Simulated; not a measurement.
# RuBr2: one candidate structure, part 2 of 2

Where does RuBr2 go from the start given, cubic Laves (C15) type (Fd-3m, No. 227)?

DFT r2SCAN, scalar-relativistic, plane waves, PAW. The steps go on from the part before.

**4. Relaxation repeated from the new cell**

input.yaml

```yaml
crystal:
  lattice:
    - [0.0, 4.3223238677, 4.3223238677]
    - [4.3223238677, 0.0, 4.3223238677]
    - [4.3223238677, 4.3223238677, 0.0]
  atoms:
    - { symbol: Ru, position: [0.0, 0.0, 0.0], spin: 3.25 }
    - { symbol: Ru, position: [0.25, 0.25, 0.25], spin: 3.25 }
    - { symbol: Br, position: [0.625, 0.625, 0.625], spin: -0.37 }
    - { symbol: Br, position: [0.125, 0.625, 0.625], spin: -0.37 }
    - { symbol: Br, position: [0.625, 0.625, 0.125], spin: -0.37 }
    - { symbol: Br, position: [0.625, 0.125, 0.625], spin: -0.37 }
basis:
  ecutwfc: 500
kpoints:
  mp_grid: { grid: [8, 8, 8] }
hamiltonian:
  xc: r2scan
scf:
  occupations: { method: gaussian, width: 0.1 }
output:
  forces: true
  stress: true
  eigenvalues: true
  populations: true
magnetization:
  spin_polarized: true
relax:
  adjacent_minimum: "off"
  f_tol: 0.01
  max_steps: 80
  cell: { stress_tol: 0.05 }
```

Command:

```bash
> dft run input.yaml --threads 1 --pin off --max-ram 2560MiB --backend cpu --events-out ev --progress --plain --runs-dir out
```

The log of the run:

```text
Warning: RAYON_NUM_THREADS=1 ignored (pool sized by the plan → 1); use --threads N
Engine: dft, x86_64-unknown-linux-gnu
Pseudopotentials: kind: paw
Pseudopotential: Ru, paw, valence charge 16, recommended cutoff 500 eV (meta_gga), Ru.paw
Pseudopotential: Br, paw, valence charge 7, recommended cutoff 500 eV (meta_gga), Br.paw
Functional definition: r2SCAN
  parameter k0 = 0.174
  parameter k1 = 0.065
  parameter a1 = 4.9479
  exchange = r2scan_x(k0 = k0, k1 = k1, a1 = a1)
  correlation = r2scan_c
Crystal: 6 atoms, lattice volume = 161.503 Å³
Basis set: ecut = 500 eV, 4111 PW (Γ), exchange–correlation on 180×180×180 points (64 copies of the dense FFT grid, shifted against one another)
Bands: 41, of which v1, the nominal top of the filled ones, is band 30 counted from 1 (29 counted from 0)
Symmetry: 48 space group operations
Space group: Fd-3m (ITA 227), of the structure as read, at distance tolerance 5.4e-5 Å
Magnetic group: BNS 227.128 (UNI 1630), of the structure as read, at distance tolerance 5.4e-5 Å
k-points: 29 of 512
Non-local potential: Ru, projectors of the file, l = 0: 3, l = 1: 2, l = 2: 2, l = 3: 1
Non-local potential: Br, projectors of the file, l = 0: 2, l = 1: 2, l = 2: 2
PAW form: soft (Blöchl's): semilocal exchange-correlation on the pseudo side does not see the compensation charge
PAW frozen core: Ru, regenerated for the run's functional (the file was generated under x = pbe(κ = 0.804, μ = 0.2195149727645171), c = pbe(β = 0.06672455060314922))
PAW frozen core: Br, regenerated for the run's functional (the file was generated under x = pbe(κ = 0.804, μ = 0.2195149727645171), c = pbe(β = 0.06672455060314922))
PAW one-centre angular grid: Ru, 590 points (default); XC on 160 Gauss nodes
PAW one-centre angular grid: Br, 302 points (default); XC on 160 Gauss nodes
Initial density: superposition of atomic densities (chi_scale 0.1, normalization cell, long waves kept (reshape's long-wave potential 0.01 eV rms))
Starting moments: Σ|m| = 7.98 μB on 6 of 6 sites
Initial wavefunctions: pseudopotential atomic-orbital guess
Functional: x = r2scan, c = r2scan; τ floored in thin density (d = 2e-4 eV/Å³)
iter 1 solved again at ethr=4.98e-4 eV; its pass at ethr=3.10e-3 eV (dr2=2.99e-1 eV) is discarded
SCF iter   1: F=—  HF=-22942.227876 eV  |F-HF|=—  |Δ(HF+E_count)|=         —  Δρ=1.40e-2 (↑1.33e-2 ↓1.40e-2)  dr2=2.74e-1  dr2_τ=8.07e-3  dr2_m=1.52e-1  M=4.968 μB ∫|m|=7.004 μB  β_m=1.00  ethr=4.98e-4  ⟨swp⟩=2.5  Hψ=14638  notcnv=0
Mixer restart at iter 1: flushing history
preconditioner: auto → Kerker (q_TF=auto, 2.313 Å⁻¹)  [metal: Δε(μ)=0.006 eV  Ē_g=8.099 eV  σ=0.100 eV  W_gap=0.03  n_scr=26 (ndim 8)  ℏωp=19.4 eV  f_vac=0.000  D(μ)=10.89/eV (n_scr^D=112)]
spin=Collinear: Kerker preconditioning applied to the charge; magnetization (m = ρ↑ − ρ↓) channel mixes plain (no charge-response kernel on spin).
SCF iter   2: F=—  HF=-22943.812144 eV  |F-HF|=—  |Δ(HF+E_count)|=         —  Δρ=2.28e-2 (↑8.73e-3 ↓2.28e-2)  dr2=3.60e-1  dr2_τ=1.12e-2  dr2_m=1.54e-1  M=4.545 μB ∫|m|=7.269 μB  β_m=1.00  ethr=4.57e-4  ⟨swp⟩=3.2  Hψ=4846  notcnv=0
Mixer restart at iter 2: flushing history
SCF iter   3: F=—  HF=-22943.128105 eV  |F-HF|=—  |Δ(HF+E_count)|=   6.84e-1  Δρ=5.15e-3 (↑2.25e-3 ↓5.15e-3)  dr2=1.49e-1  dr2_τ=2.22e-3  dr2_m=9.94e-3  M=4.697 μB ∫|m|=7.477 μB  β_m=1.00  ethr=8.33e-5  ⟨swp⟩=2.1  Hψ=4930  notcnv=0  defer=122
SCF iter   4: F=—  HF=-22943.157908 eV  |F-HF|=—  |Δ(HF+E_count)|=   2.98e-2  Δρ=3.11e-3 (↑2.05e-3 ↓3.11e-3)  dr2=1.19e-1  dr2_τ=2.47e-4  dr2_m=8.67e-4  M=4.671 μB ∫|m|=7.563 μB  β_m=1.00  ethr=8.33e-5  ⟨swp⟩=2.0  Hψ=3232  notcnv=0  defer=153  κ⁻¹=1.0e0(r=1)
SCF iter   5: F=—  HF=-22943.169392 eV  |F-HF|=—  |Δ(HF+E_count)|=   1.15e-2  Δρ=1.66e-3 (↑1.66e-3 ↓1.36e-3)  dr2=3.88e-2  dr2_τ=2.42e-4  dr2_m=3.11e-4  M=4.573 μB ∫|m|=7.671 μB  β_m=1.00  ethr=8.33e-5  ⟨swp⟩=2.3  Hψ=3708  notcnv=0  defer=211  κ⁻¹=1.3e-1(r=2)
SCF iter   6: F=—  HF=-22943.155599 eV  |F-HF|=—  |Δ(HF+E_count)|=   1.38e-2  Δρ=1.50e-3 (↑9.86e-4 ↓1.50e-3)  dr2=7.34e-3  dr2_τ=2.04e-4  dr2_m=3.09e-4  M=4.500 μB ∫|m|=7.659 μB  β_m=1.00  ethr=6.46e-5  ⟨swp⟩=1.7  Hψ=3196  notcnv=0  defer=205  κ⁻¹=1.1e-2(r=3)
SCF iter   7: F=—  HF=-22943.168180 eV  |F-HF|=—  |Δ(HF+E_count)|=   1.26e-2  Δρ=5.84e-4 (↑5.84e-4 ↓5.62e-4)  dr2=1.37e-3  dr2_τ=2.91e-5  dr2_m=8.77e-5  M=4.563 μB ∫|m|=7.523 μB  β_m=1.00  ethr=1.22e-5  ⟨swp⟩=2.0  Hψ=4245  notcnv=0  defer=205  κ⁻¹=2.4e-3(r=4)
[... 11 lines left out ...]
SCF 1 converged in 18 iterations: F = -22943.169912 eV  dr2 = 9.83e-9
relax step   1: F+E_penalty+E_count = -22943.16991235 eV  Δ(F+E_penalty+E_count) = +0.000e0 eV  max|allowed force component| = 1.156e-18 eV/Å  Δτ_max = 0.0000 Å  P = +0.016 GPa  Ω = 161.503 Å³  (18 SCF iters, dr2 threshold 1.00e-7 eV, accepted)
Initial density: handed on by an earlier stage of this run
Starting moments: Σ|m| = 7.98 μB on 6 of 6 sites; this step starts from the density that it was given
Initial wavefunctions: pseudopotential atomic-orbital guess (no wavefunctions were taken with the density)
[... 2 lines left out ...]
preconditioner: auto → Kerker (q_TF=auto, 1.850 Å⁻¹)  [metal: Δε(μ)=0.001 eV  Ē_g=8.294 eV  σ=0.100 eV  W_gap=0.00  n_scr=14 (ndim 8)  ℏωp=19.4 eV  f_vac=0.000  D(μ)=4.70/eV (n_scr^D=26)]
spin=Collinear: Kerker preconditioning applied to the charge; magnetization (m = ρ↑ − ρ↓) channel mixes plain (no charge-response kernel on spin).
[... 4 lines left out ...]
SCF iter   6: F=—  HF=-22943.169912 eV  |F-HF|=—  |Δ(HF+E_count)|=   1.22e-8  Δρ=2.81e-6 (↑1.30e-6 ↓2.81e-6)  dr2=1.94e-8  dr2_τ=1.28e-9  dr2_m=2.63e-9  M=4.542 μB ∫|m|=7.535 μB  β_m=1.00  ethr=5.84e-11  ⟨swp⟩=1.0  Hψ=2378  notcnv=0  κ⁻¹=4.4e-5(r=5)
SCF iter   7: F=—  HF=-22943.169912 eV  |F-HF|=—  |Δ(HF+E_count)|=   1.64e-8  Δρ=1.33e-6 (↑6.58e-7 ↓1.33e-6)  dr2=4.48e-9  dr2_τ=2.67e-10  dr2_m=6.28e-10  M=4.542 μB ∫|m|=7.535 μB  β_m=1.00  ethr=3.24e-11  ⟨swp⟩=2.2  Hψ=3449  notcnv=0  κ⁻¹=1.3e-5(r=6)
SCF iter   8: F=—  HF=-22943.169912 eV  |F-HF|=—  |Δ(HF+E_count)|=   2.76e-9  Δρ=1.29e-6 (↑6.77e-7 ↓1.29e-6)  dr2=4.19e-9  dr2_τ=2.87e-10  dr2_m=5.57e-10  M=4.542 μB ∫|m|=7.535 μB  β_m=1.00  ethr=7.47e-12  ⟨swp⟩=1.0  Hψ=2380  notcnv=0  κ⁻¹=7.5e-6(r=7)
SCF iter   9: F=—  HF=-22943.169912 eV  |F-HF|=—  |Δ(HF+E_count)|=   1.71e-9  Δρ=8.65e-7 (↑4.67e-7 ↓8.65e-7)  dr2=1.80e-9  dr2_τ=1.38e-10  dr2_m=2.32e-10  M=4.542 μB ∫|m|=7.535 μB  β_m=1.00  ethr=6.99e-12  ⟨swp⟩=1.0  Hψ=2380  notcnv=0  κ⁻¹=2.6e-6(r=8)
SCF iter  10: F=—  HF=-22943.169912 eV  |F-HF|=—  |Δ(HF+E_count)|=   1.17e-9  Δρ=5.21e-7 (↑3.33e-7 ↓5.21e-7)  dr2=6.43e-10  dr2_τ=4.94e-11  dr2_m=8.71e-11  M=4.542 μB ∫|m|=7.535 μB  β_m=1.00  ethr=3.00e-12  ⟨swp⟩=1.0  Hψ=2378  notcnv=0  κ⁻¹=3.9e-5(r=8)
SCF iter  11: F=—  HF=-22943.169912 eV  |F-HF|=—  |Δ(HF+E_count)|=   1.51e-9  Δρ=1.39e-7 (↑1.03e-7 ↓1.39e-7)  dr2=7.72e-11  dr2_τ=1.16e-12  dr2_m=4.95e-12  M=4.542 μB ∫|m|=7.535 μB  β_m=1.00  ethr=1.07e-12  ⟨swp⟩=2.0  Hψ=3526  notcnv=0  κ⁻¹=6.0e-5(r=8)
SCF iter  12: F=—  HF=-22943.169912 eV  |F-HF|=—  |Δ(HF+E_count)|=  3.09e-10  Δρ=1.23e-7 (↑7.70e-8 ↓1.23e-7)  dr2=6.74e-11  dr2_τ=9.93e-13  dr2_m=5.18e-12  M=4.542 μB ∫|m|=7.535 μB  β_m=1.00  ethr=1.00e-12  ⟨swp⟩=1.0  Hψ=2378  notcnv=0  κ⁻¹=4.2e-5(r=8)
SCF iter  13: F=—  HF=-22943.169912 eV  |F-HF|=—  |Δ(HF+E_count)|=  1.31e-10  Δρ=1.09e-7 (↑4.72e-8 ↓1.09e-7)  dr2=5.30e-11  dr2_τ=7.71e-13  dr2_m=4.17e-12  M=4.542 μB ∫|m|=7.535 μB  β_m=1.00  ethr=1.00e-12  ⟨swp⟩=1.0  Hψ=2378  notcnv=0  κ⁻¹=3.1e-5(r=8)
SCF iter  14: F=—  HF=-22943.169912 eV  |F-HF|=—  |Δ(HF+E_count)|=  1.42e-10  Δρ=6.09e-8 (↑4.15e-8 ↓6.09e-8)  dr2=1.70e-11  dr2_τ=2.84e-13  dr2_m=1.37e-12  M=4.542 μB ∫|m|=7.535 μB  β_m=1.00  ethr=1.00e-12  ⟨swp⟩=1.0  Hψ=2379  notcnv=0  κ⁻¹=3.6e-5(r=8)
SCF iter  15: F=-22943.169912 eV  HF=-22943.169912 eV  |F-HF|=1.82e-11  |Δ(HF+E_count)|=  1.53e-10  Δρ=5.28e-8 (↑2.65e-8 ↓5.28e-8)  dr2=1.01e-11  dr2_τ=1.46e-13  dr2_m=4.69e-13  M=4.542 μB ∫|m|=7.535 μB  ethr=1.00e-12  ⟨swp⟩=3.0  Hψ=7695  notcnv=0
SCF 2 converged in 15 iterations: F = -22943.169912 eV  dr2 = 1.01e-11
relax step   2: F+E_penalty+E_count = -22943.16991237 eV  Δ(F+E_penalty+E_count) = -1.210e-8 eV  max|allowed force component| = 1.156e-18 eV/Å  Δτ_max = 0.0000 Å  P = +0.016 GPa  Ω = 161.503 Å³  stress off target by 1.64e-2 GPa  SCF on the basis re-selected at this cell (its energy is not comparable with the rows above)  (15 SCF iters)
basis re-selected at this cell: Δ(F+E_penalty+E_count) = -1.210e-8 eV, ΔP = +0.000 GPa vs the last step (what re-selecting the basis moved, of the pressure what is left beyond the Pulay correction that the steps carried, after the strain that the cell walked since its last selection, with what the two solves' SCF thresholds leave and, on support functions, any second-order correction that the steps lacked; it is no measure of the basis error at this ecutwfc). This SCF's stress stands 1.64e-2 GPa from its target on what of the cell is left free (relax.cell.stress_tol is 5.00e-2 GPa) and its largest allowed force component is 1.16e-18 eV/Å (relax.f_tol is 1.00e-2 eV/Å): within both
SCF converged after 15 iterations
Stability not checked: this state was not tested for a lower state beside it, because the mixer in use, unlike msr1, does not test its closes by its own steps (another_mixer; see scf.mixing.algorithm and scf.lower_state_search)
Magnetization: 4.5420 μB (32.2710 up, 27.7290 down)
Absolute magnetization: 7.5205 μB (∫|ρ↑−ρ↓|, with the PAW one-centre terms)
Spin contamination: 1.5420 ħ² per cell (⟨S²⟩ above its minimum at these occupations)
Per-site moments (μB) at R_I (Å): [(2.9541867210134347, 1.4783511694419862), (2.9541867210134347, 1.4783511694419862), (-0.33203703458519257, 1.2607421134007433), (-0.33203703458519224, 1.2607421134007433), (-0.33203703458519196, 1.2607421134007433), (-0.332037034585192, 1.2607421134007433)]
Free energy (F): -22943.169912 eV
Harris-Foulkes:  -22943.169912 eV  (|F-HF|=1.82e-11)
Internal energy: -22943.146406 eV  (E = F + TS)
E sigma→0 (E₀):  -22943.158159 eV
Entropy (-TS):   -0.023506 eV (-3.918 meV/atom)
Fermi energy:    6.575612 eV
--- Per-component energies (eV) ---
  E_band       = -641.887270
  E_kinetic    = 1558.711475
  E_local      = -5250.063787  (includes V_loc(G=0)·N_el)
  E_nonlocal   = 987.571612
  E_hartree    = 1742.941206
  E_xc         = -1356.561651
  E_vxc        = -969.019172  (∫ρ·V_xc dr)
  E_paw        = -16049.150289  (= ΣΔE_a)
  E_vpaw       = -513.921438  (= ΣTr[D̂ρ^β])
  E_aug_tail   = 0.000166  (compensation charges beyond the density's cutoff)
  E_vtau       = 58.951671  (kinetic-family band-sum trace: ∫τ·v_τ [+ j·A + Jᵃ·Aᵃ] dr)
  E_ewald      = -4575.340451
  E_core_change = -1.254686  (= ΣΔE_core)
  E_smearing   = -0.023506  (= −TS)
  E_closure    = 0.000000  (closes the sum)
  Σ components = -22943.169912   (vs F -22943.169912, Δ=0.00e0)
--- Forces (eV/Å), atoms counted from 1 ---
  atom   1  Ru     0.00000000    -0.00000000    -0.00000000
  atom   2  Ru     0.00000000    -0.00000000     0.00000000
  atom   3  Br     0.00000000    -0.00000000     0.00000000
  atom   4  Br     0.00000000    -0.00000000     0.00000000
  atom   5  Br     0.00000000    -0.00000000    -0.00000000
  atom   6  Br     0.00000000    -0.00000000    -0.00000000
  max |Σ_I F_I| component: 3.47e-18 eV/Å
--- Stress (GPa, compression-positive) ---
        0.016395      -0.000000       0.000000
        0.000000       0.016395       0.000000
        0.000000       0.000000       0.016395
  P = ⅓ Tr σ = 0.0164 GPa (0.164 kbar)
--- Band table (eV; the first three rows and the last of 58) ---
  k-point 0 ↑: bands = ["-69.2682", "-69.2673", "-38.6407", "-38.6407", "-38.6407", "-38.6344", "-38.6344", "-38.6344", "-9.8472", "-7.8714", "-7.8714", "-7.8714", "0.3858", "1.7645", "1.7645", "1.7645", "2.1827", "2.1827", "3.9463", "3.9463", "4.1138", "4.1138", "4.1138", "4.6111", "4.6111", "4.8355", "4.8355", "4.8355", "5.3133", "6.1829", "6.1829", "6.1829", "7.4293", "7.4293", "7.4293", "9.9173", "10.0035", "10.0035", "10.0035", "15.3857", "15.6193"]
  k-point 1 ↑: bands = ["-69.2682", "-69.2674", "-38.6407", "-38.6407", "-38.6406", "-38.6345", "-38.6343", "-38.6343", "-9.8035", "-7.9520", "-7.8745", "-7.8745", "0.5274", "1.7595", "1.8282", "1.8282", "2.2432", "2.2432", "3.9428", "3.9428", "4.0809", "4.0809", "4.1351", "4.5517", "4.5517", "4.7479", "4.8238", "4.8238", "5.4942", "6.0471", "6.0471", "6.1862", "7.0946", "7.3813", "7.3813", "9.0666", "10.2049", "10.2049", "11.1578", "14.7353", "15.3550"]
  k-point 2 ↑: bands = ["-69.2681", "-69.2674", "-38.6409", "-38.6409", "-38.6403", "-38.6348", "-38.6342", "-38.6342", "-9.6822", "-8.1597", "-7.8822", "-7.8822", "0.8374", "1.8659", "1.9708", "1.9708", "2.4468", "2.4468", "3.9237", "3.9237", "3.9871", "3.9871", "4.1440", "4.3999", "4.3999", "4.5745", "4.8146", "4.8146", "5.6648", "5.6648", "5.6665", "6.1942", "6.6072", "7.3206", "7.3206", "8.4945", "10.7445", "10.7445", "12.3812", "13.6861", "14.9630"]
  k-point 28 ↓: bands = ["-66.6003", "-66.6003", "-35.7482", "-35.7482", "-35.7424", "-35.7424", "-35.7365", "-35.7365", "-9.4281", "-9.4281", "-8.3570", "-8.3570", "1.7914", "1.7914", "2.0979", "2.0979", "3.4429", "3.4429", "3.6090", "3.6090", "4.9597", "4.9597", "5.6951", "5.6951", "5.8864", "5.8864", "6.3640", "6.3640", "6.7991", "6.7991", "7.6771", "7.6771", "7.8566", "7.8566", "9.2630", "9.2630", "11.5088", "11.5088", "13.5642", "13.5642", "14.9212"]
--- Relaxed structure (1 steps of the walk, 1 accepted, 1 SCFs on fresh bases) ---
  F+E_penalty+E_count = -22943.16991237 eV   max|allowed force component| = 1.156e-18 eV/Å   (the final SCF, on the basis selected at the relaxed cell)
  cell:  # Å, volume = 161.5035 Å³
    - [0.0, 4.3223238677, 4.3223238677]
    - [4.3223238677, 0.0, 4.3223238677]
    - [4.3223238677, 4.3223238677, 0.0]
  atoms:
    - { symbol: Ru, position: [0.0, 0.0, 0.0] }
    - { symbol: Ru, position: [0.25, 0.25, 0.25] }
    - { symbol: Br, position: [0.625, 0.625, 0.625] }
    - { symbol: Br, position: [0.125, 0.625, 0.625] }
    - { symbol: Br, position: [0.625, 0.625, 0.125] }
    - { symbol: Br, position: [0.625, 0.125, 0.625] }
--- Löwdin populations: 6 sites ---
  site symbol       q [e]    m [muB]
     0     Ru     15.4274     2.9745
     1     Ru     15.4274     2.9745
     2     Br      7.2250    -0.3476
     3     Br      7.2250    -0.3476
     4     Br      7.2250    -0.3476
     5     Br      7.2250    -0.3476
  spilling = 0.004084 (of n_electrons = 60.000000)
```

Run time: 76 s. Hardware: 1 thread of Intel Xeon 6975P-C (Granite Rapids), shared host; peak memory 1.1 GiB.

Step by step:

```csv
step,E - E(step 1) (eV/cell),largest force component (eV/Å),pressure (GPa),volume (Å³)
1,0.0000,0.0000,0.02,161.50
2,0.0000,0.0000,0.02,161.50
```

Step 1 is the start. Step 2 repeats the geometry before it on a plane-wave basis chosen anew for that cell, so its energy need not be comparable with the rows above.

Lengths and angles in the start's conventional setting:

|  | before | after | change |
| --- | --- | --- | --- |
| a (Å) | 8.645 | 8.645 | 0.0 % |
| b (Å) | 8.645 | 8.645 | 0.0 % |
| c (Å) | 8.645 | 8.645 | 0.0 % |
| volume (Å³/atom) | 26.92 | 26.92 | 0.0 % |
| shortest distance (Å) | 3.056 | 3.056 | 0.0 % |
| space group (0.01 Å) | Fd-3m | Fd-3m | same |

The run keeps the 48 symmetry operations of the start, so it could not have lowered the symmetry.

Site by site:

```csv
atom,moment in the atom's sphere (μB),Löwdin electrons
Ru1,2.95,15.43
Ru2,2.95,15.43
Br3,-0.33,7.23
Br4,-0.33,7.23
Br5,-0.33,7.23
Br6,-0.33,7.23
```

The Löwdin counts miss 0.25 of the 60 electrons, which the atomic orbitals do not span, so they are no charges.

**5. Results**

The summary covers parts 1 to 2. Changes of volume or cell count from the first structure of part 1.

Formation energies count from the elements, computed with the same settings in runs not shown here.

| quantity | value |
| --- | --- |
| cell (conventional) | a = 8.645 Å, b = 8.645 Å, c = 8.645 Å, α = 90.00°, β = 90.00°, γ = 90.00° |
| space group | Fd-3m (No. 227) |
| volume | 26.92 Å³/atom |
| gap on the mesh | none (metal) |
| formation energy from the elements | +1.615 eV/atom |
| largest moment | 2.95 μB |

In words: The space group stayed Fd-3m, and from the first guess the volume went from 24.30 to 26.92 Å³/atom. The formation energy of +1.62 eV/atom is positive, so the elements lie lower than this structure; another structure of the compound can lie lower. The magnetic state reached may not be the lowest one.
